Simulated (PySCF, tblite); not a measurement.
# C4H6GeO3: geometry, infrared bands and NMR shifts

What infrared bands and NMR shifts should C4H6GeO3 (`O=C1OC=C[C@H]1[O][GeH3]`) show?

Programs: tblite 0.8.0 and PySCF 2.14.0, with density-fitted response routines of our own. Each step states its level of theory. These are calculated values for one molecule in the gas phase, unless marked as measured. Atoms count from 0, in the outputs and in this text.

## 1. The molecule as given

14 atoms, charge 0, multiplicity 1; geometry from: force field or distance geometry start.

Bonds of the start (Å): O0–C1 1.27, C1–O2 1.40, O2–C3 1.38, C3–C4 1.33, C4–C5 1.49, C5–O6 1.39, O6–Ge7 1.81, C5–C1 1.47, C3–H8 1.10, C4–H9 1.09, C5–H10 1.11, Ge7–H11 1.57, Ge7–H12 1.53, Ge7–H13 1.55.

## 2. Optimising the geometry with GFN2-xTB

What the job is given:

```
{"job": {"kind": "relax", "xc": "GFN2-xTB", "basis": "xTB"}, "charge": 0, "multiplicity": 1}
O     -1.016500     2.469600    -0.010500
C     -1.175100     1.217200     0.075400
O     -2.436700     0.650600     0.259800
C     -2.287200    -0.720600     0.317900
C     -1.009400    -1.061000     0.218300
C     -0.162000     0.147800     0.041300
O      0.613600     0.107500    -1.105900
Ge     2.324100     0.153400    -0.521700
H     -3.066800    -1.487500     0.459000
H     -0.593300    -2.073100     0.234300
H      0.509900     0.193900     0.926700
H      2.398700    -0.829500     0.698700
H      2.577600     1.575800    -0.018100
H      3.322600    -0.344300    -1.597400
```

The run is started by

```bash
> OMP_NUM_THREADS=1 python probes_run.py task.json out
```

One launch serves the whole session: the jobs run in the order shown.

The program printed:

```text
step      E/eV     max force
  0    -699.67405    5.211
  1    -699.78539    7.462
  2    -700.03201    1.204
  3    -700.08789    0.869
  4    -700.21946    0.700
  5    -700.24024    0.606
  6    -700.26963    0.378
  7    -700.28923    0.431
  8    -700.30329    0.280
  9    -700.31094    0.226
 10    -700.31970    0.285
 11    -700.33176    0.398
 12    -700.34908    0.494
 13    -700.36669    0.377
 14    -700.38198    0.277
 15    -700.39573    0.285
 16    -700.40571    0.303
 17    -700.41302    0.244
 18    -700.41837    0.198
 19    -700.42211    0.147
 20    -700.42525    0.178
 21    -700.42794    0.147
 22    -700.43023    0.129
 23    -700.43219    0.105
 24    -700.43382    0.115
 25    -700.43543    0.125
 26    -700.43734    0.121
 27    -700.43948    0.150
 28    -700.44167    0.140
 29    -700.44393    0.175
 30    -700.44655    0.202
 31    -700.45010    0.213
 32    -700.45532    0.243
 33    -700.46204    0.236
 34    -700.46797    0.199
 35    -700.47143    0.156
 36    -700.47345    0.109
 37    -700.47524    0.117
 38    -700.47735    0.117
 39    -700.47954    0.200
 40    -700.48176    0.140
 41    -700.48347    0.072
 42    -700.48406    0.076
 43    -700.48481    0.080
 44    -700.48566    0.079
 45    -700.48665    0.113
 46    -700.48786    0.104
 47    -700.48945    0.128
 48    -700.49138    0.135
 49    -700.49359    0.122
 50    -700.49581    0.151
 51    -700.49801    0.121
 52    -700.49999    0.137
 53    -700.50256    0.128
 54    -700.50562    0.160
 55    -700.51180    0.231
 56    -700.51786    0.275
 57    -700.52817    0.316
 58    -700.52079    0.490
 59    -700.54075    0.272
 60    -700.54548    0.192
 61    -700.55211    0.111
 62    -700.55582    0.136
 63    -700.55793    0.147
 64    -700.56012    0.126
 65    -700.56312    0.119
 66    -700.56617    0.183
 67    -700.56888    0.173
 68    -700.57083    0.115
 69    -700.57208    0.094
 70    -700.57296    0.075
 71    -700.57391    0.097
 72    -700.57478    0.082
 73    -700.57544    0.066
 74    -700.57594    0.058
 75    -700.57650    0.071
 76    -700.57726    0.077
 77    -700.57823    0.088
 78    -700.57928    0.106
 79    -700.58022    0.090
 80    -700.58111    0.076
 81    -700.58220    0.084
 82    -700.58360    0.118
 83    -700.58548    0.158
 84    -700.58807    0.192
 85    -700.59129    0.169
 86    -700.59443    0.217
 87    -700.59753    0.232
 88    -700.60099    0.161
 89    -700.60508    0.165
 90    -700.61031    0.194
 91    -700.61718    0.230
 92    -700.62153    0.193
 93    -700.62051    0.295
 94    -700.62817    0.131
 95    -700.63110    0.129
 96    -700.63908    0.252
 97    -700.64494    0.268
 98    -700.65996    0.407
 99    -700.67431    0.311
100    -700.67572    0.423
101    -700.68348    0.566
102    -700.69387    0.261
103    -700.69810    0.178
104    -700.70149    0.253
105    -700.70595    0.163
106    -700.71047    0.155
107    -700.71454    0.168
108    -700.71913    0.175
109    -700.72601    0.225
110    -700.73192    0.145
111    -700.73268    0.230
112    -700.73732    0.192
113    -700.73877    0.083
114    -700.73996    0.057
115    -700.74029    0.053
116    -700.74054    0.044
117    -700.74078    0.036
118    -700.74107    0.040
119    -700.74127    0.039
120    -700.74142    0.028
121    -700.74151    0.020
122    -700.74159    0.020
123    -700.74166    0.013
124    -700.74169    0.011
125    -700.74170    0.007
```

Step by step: (not every step is listed)

```
step  energy from step 0 (eV)  largest force (eV/Å)
   0                   0.0000                5.2106
   1                  -0.1113                7.4623
   2                  -0.3580                1.2038
   3                  -0.4138                0.8693
   4                  -0.5454                0.7001
   5                  -0.5662                0.6063
   6                  -0.5956                0.3781
   7                  -0.6152                0.4312
   8                  -0.6292                0.2804
  19                  -0.7481                0.1471
  30                  -0.7725                0.2023
  41                  -0.8094                0.0722
  52                  -0.8259                0.1368
  63                  -0.8839                0.1465
  74                  -0.9019                0.0575
  85                  -0.9172                0.1694
  96                  -0.9650                0.2525
 107                  -1.0405                0.1683
 118                  -1.0670                0.0401
 120                  -1.0674                0.0279
 121                  -1.0675                0.0200
 122                  -1.0675                0.0203
 123                  -1.0676                0.0133
 124                  -1.0676                0.0108
 125                  -1.0677                0.0071
```

Distances of close pairs at the start and the end, largest changes first:

```
   bond  before (Å)  after (Å)  change (Å)
Ge7–H11       1.569      1.495      -0.074
  O0–C1       1.265      1.198      -0.067
Ge7–H13       1.550      1.495      -0.054
  C1–O2       1.395      1.342      -0.053
  C1–C5       1.473      1.523      +0.049
Ge7–H12       1.530      1.496      -0.034
  C3–H8       1.103      1.074      -0.029
  C4–H9       1.094      1.070      -0.024
```

The final coordinates are the input of the step that follows.

## 3. Harmonic vibrations with GFN2-xTB

What the job is given:

```
{"job": {"kind": "ir", "xc": "GFN2-xTB", "basis": "xTB"}, "charge": 0, "multiplicity": 1}
O      0.054524     1.889624     0.476135
C     -0.613997     0.895553     0.451252
O     -1.947229     0.866688     0.302395
C     -2.325924    -0.449472     0.110826
C     -1.316800    -1.306879     0.169672
C     -0.077126    -0.528119     0.507742
O      1.027656    -0.708175    -0.310775
Ge     2.193069     0.584182    -0.714660
H     -3.374680    -0.592538    -0.069783
H     -1.347962    -2.368234     0.037596
H      0.198697    -0.734654     1.559049
H      2.789399     1.155346     0.531021
H      1.601334     1.611274    -1.627117
H      3.138361    -0.315070    -1.445519
```

The program printed:

```text
mode    cm-1     km/mol
  1      62.4      3.59
  2     130.8      1.33
  3     135.6     24.48
  4     241.5      1.40
  5     260.5      2.62
  6     304.1      1.67
  7     427.0     62.21
  8     512.2     20.49
  9     564.1     93.96
 10     587.4     62.01
 11     591.7     21.97
 12     651.3     55.19
 13     717.1     70.00
 14     755.2    175.08
 15     779.4     16.88
 16     800.7    133.02
 17     807.5      2.73
 18     825.1      3.26
 19     835.7    160.82
 20     875.2      5.10
 21    1010.3     68.09
 22    1026.0     58.95
 23    1089.7     66.58
 24    1120.0    113.93
 25    1157.7    111.36
 26    1186.6     73.80
 27    1247.2     27.58
 28    1270.9      8.05
 29    1646.8     25.39
 30    1801.9    444.81
 31    1971.7     53.46
 32    2046.5    465.31
 33    2065.6    442.46
 34    2786.3     34.34
 35    3150.9      2.28
 36    3192.4      1.17
```

The strongest bands and the atoms that carry them (share of the mass-weighted mode):

```
cm⁻¹  km/mol                                atoms
 755   175.1         H13 34 %, H11 24 %, H12 20 %
 801   133.0         H11 59 %, H12 27 %, H13 12 %
 836   160.8                   H13 47 %, H12 43 %
1120   113.9  C1 32 %, O2 20 %, H10 14 %, H9 14 %
1158   111.4            C5 45 %, O6 22 %, H8 19 %
1802   444.8                     C1 63 %, O0 35 %
2046   465.3                   H12 53 %, H11 38 %
2066   442.5                   H13 71 %, H11 26 %
```

## 4. Shielding tensors: PBE0/pcSseg-1

Settings changed since step 3:

```diff
@@ -1,2 +1,2 @@
-{"job": {"kind": "ir", "xc": "GFN2-xTB", "basis": "xTB"}, "charge": 0, "multiplicity": 1}
+{"job": {"kind": "nmr", "xc": "PBE0", "basis": "pcSseg-1"}, "charge": 0, "multiplicity": 1}
 O      0.054524     1.889624     0.476135
```

Level: GIAO PBE0/pcSseg-1 NMR shielding, non-relativistic, gas phase.

The program printed:

```text
coarse grid: 58512 points
cycle   1  E = -2457.4920547708  dE =  9.912e-01  |g| = 1.367e+00  |ddm| = 3.658e+00
cycle   2  E = -2456.9315565046  dE =  5.605e-01  |g| = 2.196e+00  |ddm| = 2.259e+00
cycle   3  E = -2457.7147082966  dE = -7.832e-01  |g| = 4.004e-01  |ddm| = 1.721e+00
cycle   4  E = -2457.7391940216  dE = -2.449e-02  |g| = 1.375e-01  |ddm| = 3.112e-01
cycle   5  E = -2457.7418196538  dE = -2.626e-03  |g| = 5.174e-02  |ddm| = 1.026e-01
cycle   6  E = -2457.7422587963  dE = -4.391e-04  |g| = 8.334e-03  |ddm| = 3.783e-02
cycle   7  E = -2457.7422689261  dE = -1.013e-05  |g| = 3.165e-03  |ddm| = 7.325e-03
cycle   8  E = -2457.7422708357  dE = -1.910e-06  |g| = 6.718e-04  |ddm| = 2.312e-03
final grid: 123728 points
cycle   9  E = -2457.7422583564  dE =  1.270e-07  |g| = 1.117e-03  |ddm| = 1.850e-03
cycle  10  E = -2457.7422576644  dE =  6.920e-07  |g| = 2.136e-03  |ddm| = 2.147e-03
cycle  11  E = -2457.7422586118  dE = -9.474e-07  |g| = 2.192e-04  |ddm| = 1.452e-03
cycle  12  E = -2457.7422586195  dE = -7.688e-09  |g| = 2.156e-05  |ddm| = 1.275e-04
cycle  13  E = -2457.7422586196  dE = -8.504e-11  |g| = 8.952e-06  |ddm| = 2.352e-05
converged SCF energy = -2457.7422586196

GIAO shielding tensors (ppm)
atom      isotropic    diamagn.    paramagn.     s11        s22        s33       span
  0 O     -101.098     402.696    -503.794   -428.227   -205.862    330.795    759.022
  1 C        0.600     254.976    -254.376    -95.672     38.198     59.273    154.944
  2 O       74.485     399.295    -324.810    -99.727    115.856    207.327    307.054
  3 C       35.472     251.544    -216.072    -67.876     73.192    101.100    168.975
  4 C       65.250     256.085    -190.835    -34.371     82.930    147.191    181.562
  5 C      112.016     245.852    -133.836     89.215    108.345    138.488     49.273
  6 O      334.077     401.383     -67.306    301.806    320.131    380.295     78.488
  7 Ge    1409.362    2755.734   -1346.373   1293.365   1329.349   1605.370    312.005
  8 H       24.788      28.994      -4.206     22.741     24.446     27.176      4.435
  9 H       25.659      30.943      -5.284     24.074     26.100     26.803      2.730
 10 H       26.625      29.523      -2.898     21.897     26.453     31.526      9.629
 11 H       26.418      28.964      -2.546     20.284     21.827     37.141     16.857
 12 H       26.641      29.297      -2.655     19.873     23.340     36.712     16.839
 13 H       27.113      28.846      -1.733     19.735     23.000     38.603     18.868
```

Run time: 27 s. Hardware: 1 thread of Arm Neoverse V2, shared host; peak memory 0.78 GiB.

Shifts follow as δ = σ(reference) − σ, with reference shieldings (ppm) from runs at the same level and on the same kind of geometry: ¹H TMS 31.72, ¹³C TMS 186.9, ¹⁷O H2O 336.1, ⁷³Ge GeMe4 1331. The references are single molecules in the gas phase, so shifts against H2O, NH3, PH3, H3PO4 or CFCl3 are not on the usual liquid scales and can be off by tens of ppm. Atoms listed in one row are averaged.

```
        atoms                                                  environment  σ (ppm)  δ (ppm)
           C1                                        ester carbonyl carbon      0.6    186.3
           C3                                 alkene carbon bearing oxygen     35.5    151.5
           C4                β carbon of an enol-ether or enamine type C=C     65.3    121.7
           C5                          sp3 CH bonded to O, α to a carbonyl    112.0     74.9
           H8                  hydrogen on an alkene carbon bearing oxygen    24.79     6.93
           H9  hydrogen on a β carbon of an enol-ether or enamine type C=C    25.66     6.06
          H10           hydrogen on an sp3 CH bonded to O, α to a carbonyl    26.63     5.09
H11, H12, H13                          hydrogen on a germanium bonded to O    26.72     4.99
           O0                                        ester carbonyl oxygen   -101.1    437.2
           O2                                          ester alkoxy oxygen     74.5    261.6
           O6                                       oxygen bonded to C, Ge    334.1      2.0
          Ge7                                   germanium bonded to O, 3 H     1409      -78
```

The run also stored atomic charges by several schemes (e):

```
atoms  Mulliken    IAO  Hirshfeld  ESP fit
   O0     -0.38  -0.41      -0.21    -0.48
   C1      0.51   0.51       0.21     0.59
   O2     -0.39  -0.29      -0.09    -0.30
   C3      0.19   0.04       0.03     0.05
   C4     -0.17  -0.22      -0.07    -0.53
   C5      0.11   0.03       0.03     0.55
   O6     -0.70  -0.60      -0.24    -0.51
  Ge7      0.52   0.73       0.37     0.44
```

Mayer bond orders: O0–C1 1.95, C1–O2 1.06, O2–C3 0.95, C3–C4 1.82, C4–C5 1.03, C5–O6 0.94, O6–Ge7 0.75, C5–C1 0.96.

Ring of atoms C1, O2, C3, C4, C5: NICS(0) -1.5, NICS(1) -2.7, NICS(1)zz -1.8 ppm (means of both faces).

## 5. Summary of results

| quantity | value |
| --- | --- |
| strongest single infrared mode (GFN2-xTB) | 2046 cm⁻¹, 465 km/mol |
| zero-point energy (GFN2-xTB) | 55.2 kcal/mol |
| ¹³C shifts against TMS (PBE0/pcSseg-1) | 186.3, 151.5, 121.7, 74.9 ppm |
| ¹H shifts against TMS (PBE0/pcSseg-1, means over atoms taken as alike) | 6.93, 6.06, 5.09, 4.99 ppm |
| ¹⁷O shifts against H2O (PBE0/pcSseg-1) | 437.2, 261.6, 2.0 ppm |
| ⁷³Ge shifts against GeMe4 (PBE0/pcSseg-1) | -78 ppm |

**Reading.** Over 125 steps the energy fell by 1.068 eV; of the close pairs, Ge7–H11 changed most, 1.569 to 1.495 Å. All 36 modes are real, so the xTB geometry is a minimum. The strongest single mode, at 2046 cm⁻¹, moves mainly H12 and H11. GFN2-xTB is a fitted tight-binding method: band positions and strengths are rough. Its intensities can rank the bands wrongly. The most deshielded hydrogen is H8 (hydrogen on an alkene carbon bearing oxygen), at 6.93 ppm: olefinic region. At PBE0/pcSseg-1: The widest tensor belongs to O0: span 759 ppm, with a paramagnetic part of -504 ppm. Spin-orbit coupling is left out, which matters for shieldings and couplings at and beside the heavy atoms.
